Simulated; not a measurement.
# As: properties of a relaxed candidate, part 2 of 3

Aim: for this structure of As, see whether it has a gap, which orbitals make up the states near it and how charge is shared, tighten the relaxation and test it by its phonons.

DFT PBE, scalar-relativistic, plane waves, PAW. Earlier steps stand in the parts before.

### 3 Relaxing to 0.001 eV/Å, on the response runs' mesh and smearing

input.yaml

```yaml
crystal:
  lattice:
    - [3.6082791148, 0.0, 0.0]
    - [-1.8041395574, 3.1248613774, 0.0]
    - [0.0, 0.0, 12.0291915137]
  atoms:
    - { symbol: As, position: [0.0, 0.0, 0.7996664874] }
    - { symbol: As, position: [0.0, 0.0, 0.2003335126] }
    - { symbol: As, position: [0.3333333333, 0.6666666667, 0.684066055] }
    - { symbol: As, position: [0.6666666667, 0.3333333333, 0.315933945] }
basis:
  ecutwfc: 420
kpoints:
  mp_grid: { grid: [12, 12, 4] }
hamiltonian:
  xc: pbe
scf:
  occupations: { method: fixed }
output:
  forces: true
  stress: true
  eigenvalues: true
relax:
  adjacent_minimum: "off"
  f_tol: 0.001
  max_steps: 60
  cell: { stress_tol: 0.01 }
```

Launch:

```console
> dft run input.yaml --threads 1 --pin off --max-ram 2560MiB --backend cpu --events-out ev --progress --plain --runs-dir out
```

Standard output:

```text
Warning: RAYON_NUM_THREADS=1 ignored (pool sized by the plan → 1); use --threads N
Engine: dft, aarch64-unknown-linux-gnu
Pseudopotentials: kind: paw
Pseudopotential: As, paw, valence charge 15, recommended cutoff 420 eV (normal), As.paw
Functional definition: PBE
  parameter kappa = 0.804
  parameter beta = 0.06672455060314922
  exchange = pbe_x(kappa = kappa, mu = beta*pi^2/3)
  correlation = pbe_c(beta = beta)
Crystal: 4 atoms, lattice volume = 135.634 Å³
Basis set: ecut = 420 eV, 2609 PW (Γ), exchange–correlation on 50×50×162 points (8 copies of the dense FFT grid, shifted against one another)
Bands: 36, of which v1, the nominal top of the filled ones, is band 30 counted from 1 (29 counted from 0)
Symmetry: 12 space group operations
Space group: P-3m1 (ITA 164), of the structure as read, at distance tolerance 5.1e-5 Å
k-points: 69 of 576
Non-local potential: As, projectors of the file, l = 0: 2, l = 1: 2, l = 2: 3, l = 3: 1
PAW form: soft (Blöchl's): semilocal exchange-correlation on the pseudo side does not see the compensation charge
PAW one-centre angular grid: As, 590 points (default); XC on 64 Gauss nodes
Initial density: superposition of atomic densities (neutral atoms: chi_scale 0, normalization atom), corrected by the library's trained network
Initial wavefunctions: pseudopotential atomic-orbital guess
Functional: x = pbe(κ = 0.804, μ = 0.2195149727645171), c = pbe(β = 0.06672455060314922)
SCF iter   1: F=—  HF=-19424.547971 eV  |F-HF|=—  |Δ(HF+E_count)|=         —  Δρ=1.37e-3  dr2=2.93e-3  ethr=1.77e-3  ⟨swp⟩=5.0  Hψ=8338  notcnv=0  defer=273
preconditioner: auto → Resta (q_TF=auto, 2.382 Å⁻¹)  ε∞=3.7  [insulator: Δε(μ)=1.338 eV  Ē_g=8.714 eV  n_scr=38 (ndim 8)  ℏωp=14.3 eV  f_vac=0.295  ε∞_Penn≈3.7]
SCF iter   2: F=—  HF=-19424.547906 eV  |F-HF|=—  |Δ(HF+E_count)|=   6.53e-5  Δρ=8.34e-4  dr2=1.20e-3  ethr=4.89e-6  ⟨swp⟩=2.4  Hψ=3953  notcnv=0  defer=276
SCF iter   3: F=—  HF=-19424.548864 eV  |F-HF|=—  |Δ(HF+E_count)|=   9.58e-4  Δρ=2.16e-4  dr2=2.62e-4  ethr=2.00e-6  ⟨swp⟩=3.0  Hψ=4568  notcnv=0  defer=276
SCF iter   4: F=—  HF=-19424.548838 eV  |F-HF|=—  |Δ(HF+E_count)|=   2.57e-5  Δρ=1.22e-4  dr2=3.62e-5  ethr=4.37e-7  ⟨swp⟩=3.0  Hψ=4422  notcnv=0  defer=198
SCF iter   5: F=—  HF=-19424.548880 eV  |F-HF|=—  |Δ(HF+E_count)|=   4.22e-5  Δρ=5.37e-5  dr2=1.60e-5  ethr=6.03e-8  ⟨swp⟩=2.0  Hψ=4484  notcnv=0  defer=188
SCF iter   6: F=—  HF=-19424.548887 eV  |F-HF|=—  |Δ(HF+E_count)|=   6.21e-6  Δρ=2.80e-5  dr2=1.58e-6  ethr=2.66e-8  ⟨swp⟩=3.0  Hψ=4448  notcnv=0  defer=227
SCF iter   7: F=—  HF=-19424.548887 eV  |F-HF|=—  |Δ(HF+E_count)|=   8.98e-7  Δρ=1.04e-5  dr2=2.44e-7  ethr=2.64e-9  ⟨swp⟩=2.0  Hψ=4429  notcnv=0  defer=229
SCF iter   8: F=-19424.548888 eV  HF=-19424.548888 eV  |F-HF|=2.04e-9  |Δ(HF+E_count)|=   3.13e-7  Δρ=3.01e-6  dr2=1.86e-8  ethr=1.67e-10  ⟨swp⟩=9.8  Hψ=12267  notcnv=0
SCF 1 converged in 8 iterations: F = -19424.548888 eV  dr2 = 1.86e-8
relax step   1: F+E_penalty+E_count = -19424.54888776 eV  Δ(F+E_penalty+E_count) = +0.000e0 eV  max|allowed force component| = 4.507e-3 eV/Å  Δτ_max = 0.0000 Å  P = -0.016 GPa  Ω = 135.634 Å³  (8 SCF iters, dr2 threshold 1.00e-7 eV, accepted)
Crystal: 4 atoms, lattice volume = 135.627 Å³
Initial density: handed on by an earlier stage of this run
Initial wavefunctions: those handed on with the density
iter 1 solved again at ethr=1.12e-8 eV; its pass at ethr=3.10e-3 eV (dr2=6.71e-6 eV) is discarded
SCF iter   1: F=—  HF=-19424.548904 eV  |F-HF|=—  |Δ(HF+E_count)|=         —  Δρ=1.12e-4  dr2=6.56e-6  ethr=1.12e-8  ⟨swp⟩=2.0  Hψ=9795  notcnv=0  defer=133
preconditioner: auto → Resta (q_TF=auto, 2.382 Å⁻¹)  ε∞=3.7  [insulator: Δε(μ)=1.343 eV  Ē_g=8.716 eV  n_scr=38 (ndim 8)  ℏωp=14.3 eV  f_vac=0.295  ε∞_Penn≈3.7]
SCF iter   2: F=—  HF=-19424.548897 eV  |F-HF|=—  |Δ(HF+E_count)|=   7.03e-6  Δρ=6.06e-5  dr2=1.81e-6  ethr=1.09e-8  ⟨swp⟩=1.6  Hψ=2446  notcnv=0  defer=124
SCF iter   3: F=—  HF=-19424.548897 eV  |F-HF|=—  |Δ(HF+E_count)|=   5.20e-7  Δρ=1.37e-5  dr2=1.01e-6  ethr=3.01e-9  ⟨swp⟩=2.6  Hψ=3818  notcnv=0  defer=124
SCF iter   4: F=—  HF=-19424.548897 eV  |F-HF|=—  |Δ(HF+E_count)|=   9.24e-8  Δρ=3.66e-6  dr2=3.43e-8  ethr=1.69e-9  ⟨swp⟩=2.0  Hψ=2656  notcnv=0  defer=124
SCF iter   5: F=—  HF=-19424.548897 eV  |F-HF|=—  |Δ(HF+E_count)|=   1.23e-8  Δρ=1.65e-6  dr2=5.70e-9  ethr=5.72e-11  ⟨swp⟩=2.3  Hψ=4036  notcnv=0  defer=124
SCF iter   6: F=-19424.548897 eV  HF=-19424.548897 eV  |F-HF|=1.40e-9  |Δ(HF+E_count)|=   7.21e-9  Δρ=4.69e-7  dr2=7.19e-10  ethr=2.25e-12  ⟨swp⟩=7.2  Hψ=11362  notcnv=0
SCF 2 converged in 6 iterations: F = -19424.548897 eV  dr2 = 7.19e-10
relax step   2: F+E_penalty+E_count = -19424.54889711 eV  Δ(F+E_penalty+E_count) = -9.351e-6 eV  max|allowed force component| = 5.741e-4 eV/Å  Δτ_max = 0.0019 Å  P = +0.007 GPa  Ω = 135.627 Å³  energy of the carried Pulay correction = +6.362e-7 eV  (6 SCF iters, dr2 threshold 1.35e-9 eV, accepted)
Crystal: 4 atoms, lattice volume = 135.697 Å³
iter 1 solved again at ethr=1.37e-8 eV; its pass at ethr=3.10e-3 eV (dr2=8.24e-6 eV) is discarded
SCF iter   1: F=—  HF=-19424.548903 eV  |F-HF|=—  |Δ(HF+E_count)|=         —  Δρ=1.27e-4  dr2=8.26e-6  ethr=1.37e-8  ⟨swp⟩=2.0  Hψ=9806  notcnv=0  defer=146
preconditioner: auto → Resta (q_TF=auto, 2.381 Å⁻¹)  ε∞=3.7  [insulator: Δε(μ)=1.345 eV  Ē_g=8.716 eV  n_scr=38 (ndim 8)  ℏωp=14.3 eV  f_vac=0.296  ε∞_Penn≈3.7]
SCF iter   2: F=—  HF=-19424.548895 eV  |F-HF|=—  |Δ(HF+E_count)|=   7.46e-6  Δρ=6.89e-5  dr2=2.29e-6  ethr=1.37e-8  ⟨swp⟩=1.6  Hψ=2442  notcnv=0  defer=124
SCF iter   3: F=—  HF=-19424.548896 eV  |F-HF|=—  |Δ(HF+E_count)|=   1.14e-6  Δρ=1.53e-5  dr2=1.40e-6  ethr=3.82e-9  ⟨swp⟩=2.1  Hψ=2867  notcnv=0  defer=124
SCF iter   4: F=—  HF=-19424.548896 eV  |F-HF|=—  |Δ(HF+E_count)|=   1.15e-7  Δρ=4.27e-6  dr2=4.07e-8  ethr=2.33e-9  ⟨swp⟩=2.0  Hψ=2653  notcnv=0  defer=124
SCF iter   5: F=—  HF=-19424.548896 eV  |F-HF|=—  |Δ(HF+E_count)|=   2.47e-8  Δρ=1.36e-6  dr2=5.06e-9  ethr=6.79e-11  ⟨swp⟩=2.0  Hψ=4072  notcnv=0  defer=124
SCF iter   6: F=—  HF=-19424.548896 eV  |F-HF|=—  |Δ(HF+E_count)|=   3.94e-9  Δρ=5.88e-7  dr2=9.27e-10  ethr=8.43e-12  ⟨swp⟩=2.0  Hψ=4430  notcnv=0  defer=124
SCF iter   7: F=-19424.548896 eV  HF=-19424.548896 eV  |F-HF|=9.46e-11  |Δ(HF+E_count)|=   2.52e-9  Δρ=1.26e-7  dr2=2.56e-11  ethr=1.00e-12  ⟨swp⟩=7.4  Hψ=10220  notcnv=0
SCF 3 converged in 7 iterations: F = -19424.548896 eV  dr2 = 2.56e-11
relax step   3: F+E_penalty+E_count = -19424.54889618 eV  Δ(F+E_penalty+E_count) = +9.251e-7 eV  max|allowed force component| = 2.170e-3 eV/Å  Δτ_max = 0.0023 Å  P = +0.011 GPa  Ω = 135.697 Å³  energy of the carried Pulay correction = -5.714e-6 eV  (7 SCF iters, dr2 threshold 4.26e-10 eV, accepted)
[... from here on, the SCF cycles and remarks between the steps are left out ...]
relax step   4: F+E_penalty+E_count = -19424.54887433 eV  Δ(F+E_penalty+E_count) = +2.185e-5 eV  max|allowed force component| = 4.145e-4 eV/Å  Δτ_max = 0.0117 Å  P = +0.018 GPa  Ω = 136.135 Å³  energy of the carried Pulay correction = -4.545e-5 eV  (8 SCF iters, dr2 threshold 7.82e-10 eV, accepted)
relax step   5: F+E_penalty+E_count = -19424.54884611 eV  Δ(F+E_penalty+E_count) = +2.822e-5 eV  max|allowed force component| = 7.370e-3 eV/Å  Δτ_max = 0.0050 Å  P = +0.012 GPa  Ω = 136.509 Å³  energy of the carried Pulay correction = -7.923e-5 eV  (7 SCF iters, dr2 threshold 1.39e-9 eV, accepted)
relax step   6: F+E_penalty+E_count = -19424.54885153 eV  Δ(F+E_penalty+E_count) = -5.420e-6 eV  max|allowed force component| = 2.199e-3 eV/Å  Δτ_max = 0.0022 Å  P = +0.005 GPa  Ω = 136.521 Å³  energy of the carried Pulay correction = -8.029e-5 eV  (6 SCF iters, dr2 threshold 3.40e-9 eV, accepted)
relax step   7: F+E_penalty+E_count = -19424.54884547 eV  Δ(F+E_penalty+E_count) = +6.058e-6 eV  max|allowed force component| = 1.975e-3 eV/Å  Δτ_max = 0.0043 Å  P = -0.003 GPa  Ω = 136.640 Å³  energy of the carried Pulay correction = -9.099e-5 eV  (7 SCF iters, dr2 threshold 3.02e-10 eV, accepted)
relax step   8: F+E_penalty+E_count = -19424.54883723 eV  Δ(F+E_penalty+E_count) = +8.247e-6 eV  max|allowed force component| = 2.376e-3 eV/Å  Δτ_max = 0.0043 Å  P = -0.005 GPa  Ω = 136.756 Å³  energy of the carried Pulay correction = -1.015e-4 eV  (7 SCF iters, dr2 threshold 2.44e-10 eV, accepted)
relax step   9: F+E_penalty+E_count = -19424.54883161 eV  Δ(F+E_penalty+E_count) = +5.623e-6 eV  max|allowed force component| = 9.996e-4 eV/Å  Δτ_max = 0.0028 Å  P = -0.002 GPa  Ω = 136.828 Å³  energy of the carried Pulay correction = -1.079e-4 eV  (7 SCF iters, dr2 threshold 3.53e-10 eV, accepted)
relax step  10: F+E_penalty+E_count = -19424.54894704 eV  Δ(F+E_penalty+E_count) = -1.154e-4 eV  max|allowed force component| = 1.028e-3 eV/Å  Δτ_max = 0.0000 Å  P = -0.002 GPa  Ω = 136.828 Å³  stress off target by 1.79e-3 GPa  SCF on the basis re-selected at this cell (its energy is not comparable with the rows above)  (7 SCF iters)
relax step  11: F+E_penalty+E_count = -19424.54886388 eV  Δ(F+E_penalty+E_count) = +8.315e-5 eV  max|allowed force component| = 3.242e-2 eV/Å  Δτ_max = 0.0038 Å  P = +0.060 GPa  Ω = 136.828 Å³  (8 SCF iters, dr2 threshold 6.61e-11 eV, rejected (line search))
relax step  12: F+E_penalty+E_count = -19424.54894221 eV  Δ(F+E_penalty+E_count) = +4.823e-6 eV  max|allowed force component| = 7.864e-3 eV/Å  Δτ_max = 0.0014 Å  P = +0.015 GPa  Ω = 136.828 Å³  (10 SCF iters, rejected (line search))
relax step  13: F+E_penalty+E_count = -19424.54894654 eV  Δ(F+E_penalty+E_count) = +4.919e-7 eV  max|allowed force component| = 2.699e-3 eV/Å  Δτ_max = 0.0004 Å  P = +0.005 GPa  Ω = 136.828 Å³  (9 SCF iters, rejected (line search))
relax step  14: F+E_penalty+E_count = -19424.54894707 eV  Δ(F+E_penalty+E_count) = -3.825e-8 eV  max|allowed force component| = 7.600e-4 eV/Å  Δτ_max = 0.0001 Å  P = +0.002 GPa  Ω = 136.828 Å³  (7 SCF iters, accepted)
relax step  15: F+E_penalty+E_count = -19424.54893978 eV  Δ(F+E_penalty+E_count) = +7.290e-6 eV  max|allowed force component| = 4.706e-5 eV/Å  Δτ_max = 0.0027 Å  P = +0.001 GPa  Ω = 136.915 Å³  energy of the carried Pulay correction = -8.051e-6 eV  (9 SCF iters, accepted)
iter 1 solved again at ethr=7.13e-9 eV; its pass at ethr=3.10e-3 eV (dr2=4.28e-6 eV) is discarded
SCF iter   1: F=—  HF=-19424.548950 eV  |F-HF|=—  |Δ(HF+E_count)|=         —  Δρ=2.09e-6  dr2=1.79e-10  ethr=7.13e-9  ⟨swp⟩=3.9  Hψ=15852  notcnv=0  defer=276
preconditioner: auto → Resta (q_TF=auto, 2.378 Å⁻¹)  ε∞=3.6  [insulator: Δε(μ)=1.382 eV  Ē_g=8.719 eV  n_scr=38 (ndim 8)  ℏωp=14.2 eV  f_vac=0.300  ε∞_Penn≈3.6]
SCF iter   2: F=—  HF=-19424.548947 eV  |F-HF|=—  |Δ(HF+E_count)|=   3.16e-6  Δρ=1.06e-6  dr2=6.47e-11  ethr=1.00e-12  ⟨swp⟩=2.9  Hψ=4674  notcnv=0  defer=276
SCF iter   3: F=—  HF=-19424.548947 eV  |F-HF|=—  |Δ(HF+E_count)|=   1.56e-7  Δρ=2.72e-7  dr2=2.31e-11  ethr=1.00e-12  ⟨swp⟩=2.0  Hψ=2819  notcnv=0  defer=276
SCF iter   4: F=—  HF=-19424.548947 eV  |F-HF|=—  |Δ(HF+E_count)|=   9.95e-9  Δρ=6.60e-8  dr2=2.93e-12  ethr=1.00e-12  ⟨swp⟩=1.5  Hψ=2454  notcnv=0  defer=276
SCF iter   5: F=-19424.548947 eV  HF=-19424.548947 eV  |F-HF|=7.28e-12  |Δ(HF+E_count)|=  5.53e-10  Δρ=1.05e-8  dr2=8.37e-14  ethr=1.00e-12  ⟨swp⟩=10.3  Hψ=12310  notcnv=0
SCF 16 converged in 5 iterations: F = -19424.548947 eV  dr2 = 8.37e-14
relax step  16: F+E_penalty+E_count = -19424.54894683 eV  Δ(F+E_penalty+E_count) = -7.049e-6 eV  max|allowed force component| = 4.892e-5 eV/Å  Δτ_max = 0.0000 Å  P = +0.001 GPa  Ω = 136.915 Å³  stress off target by 1.27e-3 GPa  SCF on the basis re-selected at this cell (its energy is not comparable with the rows above)  (5 SCF iters)
basis re-selected at this cell: Δ(F+E_penalty+E_count) = -7.049e-6 eV, ΔP = +0.000 GPa vs the last step (what re-selecting the basis moved, of the pressure what is left beyond the Pulay correction that the steps carried, after the strain that the cell walked since its last selection, with what the two solves' SCF thresholds leave and, on support functions, any second-order correction that the steps lacked; it is no measure of the basis error at this ecutwfc). This SCF's stress stands 1.27e-3 GPa from its target on what of the cell is left free (relax.cell.stress_tol is 1.00e-2 GPa) and its largest allowed force component is 4.89e-5 eV/Å (relax.f_tol is 1.00e-3 eV/Å): within both
SCF converged after 5 iterations
Free energy (F): -19424.548947 eV
Harris-Foulkes:  -19424.548947 eV  (|F-HF|=7.28e-12)
Internal energy: -19424.548947 eV  (E = F + TS)
E sigma→0 (E₀):  -19424.548947 eV
Fermi energy:    4.144846 eV
--- Per-component energies (eV) ---
  E_band       = -1258.536002
  E_kinetic    = 407.815149
  E_local      = -10601.956027  (includes V_loc(G=0)·N_el)
  E_nonlocal   = -2682.955110
  E_hartree    = 5500.403810
  E_xc         = -315.227911
  E_vxc        = -314.329962  (∫ρ·V_xc dr)
  E_paw        = -7338.274468  (= ΣΔE_a)
  E_vpaw       = 932.082314  (= ΣTr[D̂ρ^β])
  E_aug_tail   = 0.000027  (compensation charges beyond the density's cutoff)
  E_ewald      = -4394.354417
  E_smearing   = -0.000000  (= −TS)
  E_closure    = 0.000000  (closes the sum)
  Σ components = -19424.548947   (vs F -19424.548947, Δ=0.00e0)
--- Forces (eV/Å), atoms counted from 1 ---
  atom   1  As    -0.00000000     0.00000000    -0.00004892
  atom   2  As     0.00000000    -0.00000000     0.00004892
  atom   3  As     0.00000000    -0.00000000    -0.00004029
  atom   4  As    -0.00000000     0.00000000     0.00004029
  max |Σ_I F_I| component: 5.78e-19 eV/Å
--- Stress (GPa, compression-positive) ---
        0.000392      -0.000000       0.000000
       -0.000000       0.000392       0.000000
        0.000000       0.000000       0.001273
  P = ⅓ Tr σ = 0.0007 GPa (0.007 kbar)
--- Band table (eV; the first three rows and the last of 69) ---
  k-point 0: bands = ["-31.0084", "-31.0084", "-31.0084", "-31.0084", "-30.9710", "-30.9710", "-30.9710", "-30.9710", "-30.9194", "-30.9194", "-30.8980", "-30.8980", "-30.8980", "-30.8980", "-30.8607", "-30.8607", "-30.8467", "-30.8467", "-30.8467", "-30.8467", "-9.3268", "-9.3139", "-3.1076", "-2.9569", "3.1719", "4.0954", "4.1290", "4.1290", "4.1301", "4.1301", "5.8719", "6.3289", "7.6294", "7.6294", "7.6376", "7.6376"]
  k-point 1: bands = ["-31.0084", "-31.0084", "-31.0084", "-31.0084", "-30.9710", "-30.9710", "-30.9710", "-30.9710", "-30.9194", "-30.9194", "-30.8980", "-30.8980", "-30.8980", "-30.8980", "-30.8607", "-30.8607", "-30.8467", "-30.8467", "-30.8467", "-30.8467", "-9.3252", "-9.3155", "-3.0886", "-2.9776", "3.2773", "3.9272", "4.1278", "4.1278", "4.1313", "4.1313", "5.9759", "6.2888", "7.6239", "7.6239", "7.6431", "7.6431"]
  k-point 2: bands = ["-31.0084", "-31.0084", "-31.0084", "-31.0084", "-30.9710", "-30.9710", "-30.9710", "-30.9710", "-30.9194", "-30.9194", "-30.8980", "-30.8980", "-30.8980", "-30.8980", "-30.8607", "-30.8607", "-30.8467", "-30.8467", "-30.8467", "-30.8467", "-9.3227", "-9.3180", "-3.0558", "-3.0120", "3.4947", "3.6534", "4.1271", "4.1271", "4.1320", "4.1320", "6.1284", "6.1933", "7.6205", "7.6205", "7.6465", "7.6465"]
  k-point 68: bands = ["-31.0075", "-31.0075", "-30.9555", "-30.9555", "-30.9543", "-30.9543", "-30.9414", "-30.9414", "-30.9217", "-30.9217", "-30.9171", "-30.9171", "-30.9162", "-30.9162", "-30.8783", "-30.8783", "-30.8774", "-30.8774", "-30.8504", "-30.8504", "-5.7928", "-5.7893", "-5.7893", "-5.7840", "-0.2056", "-0.2056", "2.1180", "2.1544", "2.1544", "2.1949", "6.1467", "6.1467", "8.6806", "8.7284", "8.7385", "8.7385"]
--- Relaxed structure (14 steps of the walk, 11 accepted, 2 SCFs on fresh bases) ---
  F+E_penalty+E_count = -19424.54894683 eV   max|allowed force component| = 4.892e-5 eV/Å   (the final SCF, on the basis selected at the relaxed cell)
  cell:  # Å, volume = 136.9148 Å³
    - [3.6072933235926254, -4.869159536322406e-33, 4.498168922798207e-18]
    - [-1.8036466617963127, 3.1240076571332134, -2.2490844613991016e-18]
    - [1.4995884107479954e-17, 3.186415634909677e-32, 12.149452764781351]
  atoms:
    - { symbol: As, position: [-2.9714436164296733e-19, -4.063089947421476e-34, 0.7989712204568407] }
    - { symbol: As, position: [2.971443616429684e-19, 3.3937996025371074e-34, 0.20102877954315904] }
    - { symbol: As, position: [0.3333333333333333, 0.6666666666666667, 0.6845189654843464] }
    - { symbol: As, position: [0.6666666666666666, 0.33333333333333326, 0.3154810345156531] }
```

It took 6 min on 1 thread of Arm Neoverse V1, shared host; peak memory 0.52 GiB.

Relaxation path:

```
step  energy from step 1 (eV/cell)  largest force component (eV/Å)  pressure (GPa)  volume (Å³)
   1                        0.0000                          0.0045           -0.02       135.63
   2                        0.0000                          0.0006            0.01       135.63
   3                        0.0000                          0.0022            0.01       135.70
   4                        0.0000                          0.0004            0.02       136.14
   5                        0.0000                          0.0074            0.01       136.51
   6                        0.0000                          0.0022            0.00       136.52
   7                        0.0000                          0.0020            0.00       136.64
   8                        0.0001                          0.0024            0.00       136.76
   9                        0.0001                          0.0010            0.00       136.83
  10                       -0.0001                          0.0010            0.00       136.83
  11                        0.0000                          0.0324            0.06       136.83
  12                       -0.0001                          0.0079            0.01       136.83
  13                       -0.0001                          0.0027            0.01       136.83
  14                       -0.0001                          0.0008            0.00       136.83
  15                       -0.0001                          0.0000            0.00       136.91
  16                       -0.0001                          0.0000            0.00       136.91
```

Step 1 is the start. Steps 10, 16 each repeat the geometry before them on a plane-wave basis chosen anew, so the energy can jump there without any move. Steps 11, 12, 13 were tried and not accepted.

|  | before | after | change |
| --- | --- | --- | --- |
| a (Å) | 3.608 | 3.607 | 0.0 % |
| b (Å) | 3.608 | 3.607 | 0.0 % |
| c (Å) | 12.029 | 12.149 | +1.0 % |
| volume (Å³/atom) | 33.91 | 34.23 | +0.9 % |
| shortest distance (Å) | 2.505 | 2.504 | 0.0 % |
| space group (0.01 Å) | P-3m1 | P-3m1 | same |

The run keeps the 12 symmetry operations of the start, so it could not have lowered the symmetry.

### 4 A further run, with the input changed

input.yaml

```yaml
crystal:
  lattice:
    - [3.6072933236, 0.0, 0.0]
    - [-1.8036466618, 3.1240076571, 0.0]
    - [0.0, 0.0, 12.1494527648]
  atoms:
    - { symbol: As, position: [0.0, 0.0, 0.7989712205] }
    - { symbol: As, position: [0.0, 0.0, 0.2010287795] }
    - { symbol: As, position: [0.3333333333, 0.6666666667, 0.6845189655] }
    - { symbol: As, position: [0.6666666667, 0.3333333333, 0.3154810345] }
basis:
  ecutwfc: 420
kpoints:
  mp_grid: { grid: [1, 1, 1] }
hamiltonian:
  xc: pbe
scf:
  occupations: { method: fixed }
  max_iter: 100
output:
  forces: true
  eigenvalues: true
  stress: true
```

Launch:

```console
> dft run input.yaml --threads 1 --pin off --max-ram 2560MiB --backend cpu --events-out ev --progress --plain --runs-dir out
```

Standard output, cut to the lines that bear on the results:

```text
Warning: RAYON_NUM_THREADS=1 ignored (pool sized by the plan → 1); use --threads N
[...]
[... 3 set-up lines as earlier in the session ...]
[...]
Crystal: 4 atoms, lattice volume = 136.915 Å³
Basis set: ecut = 420 eV, 2633 PW (Γ), exchange–correlation on 50×50×180 points (8 copies of the dense FFT grid, shifted against one another)
[...]
Fermi energy:    4.064479 eV
[...]
--- Forces (eV/Å), atoms counted from 1 ---
  atom   1  As     0.00000000    -0.00000000     2.71751606
  atom   2  As    -0.00000000     0.00000000    -2.71751606
  atom   3  As    -0.00000000     0.00000000    -2.70414601
  atom   4  As     0.00000000    -0.00000000     2.70414601
[...]
--- Stress (GPa, compression-positive) ---
       21.999044       0.000000       0.000000
        0.000000      21.999044      -0.000000
        0.000000      -0.000000      10.387328
  P = ⅓ Tr σ = 18.1285 GPa (181.285 kbar)
--- Band table (eV) ---
[...]
```

It took 1 s on 1 thread of Arm Neoverse V1, shared host; peak memory 0.28 GiB.

### 5 Can this result be trusted?

The run converged and reported no error. It gives a pressure of 18 GPa and a largest force of 2.7 eV/Å, far from the sound run.

In the input, kpoints.mp_grid.grid is [1, 1, 1]. One k-point can't sample the Brillouin zone of so small a cell.

To undo it: set kpoints.mp_grid.grid to [12, 12, 4].

| run | ending | energy change | pressure (GPa) | gap (eV) | force (eV/Å) | cycles | time |
| --- | --- | --- | --- | --- | --- | --- | --- |
| step 3 | converged | 0 | 0.0 | 1.38 | 0.00 | 118 | 6 min |
| altered | converged | +4.96 eV/atom | 18.1 | 1.64 | 2.72 | 11 | 1 s |

Changing the k-point mesh moves the energy by +4.96 eV/atom, and the pressure goes from 0.0 to 18.1 GPa, the gap on the mesh goes from 1.38 to 1.64 eV and the largest force goes from 0.00 to 2.72 eV/Å. The energy is not variational in the mesh, so the sign tells nothing. A gap read on a mesh depends on which points the mesh holds, and a coarse mesh shifts the density too.

(Continued in part 3 of 3.)
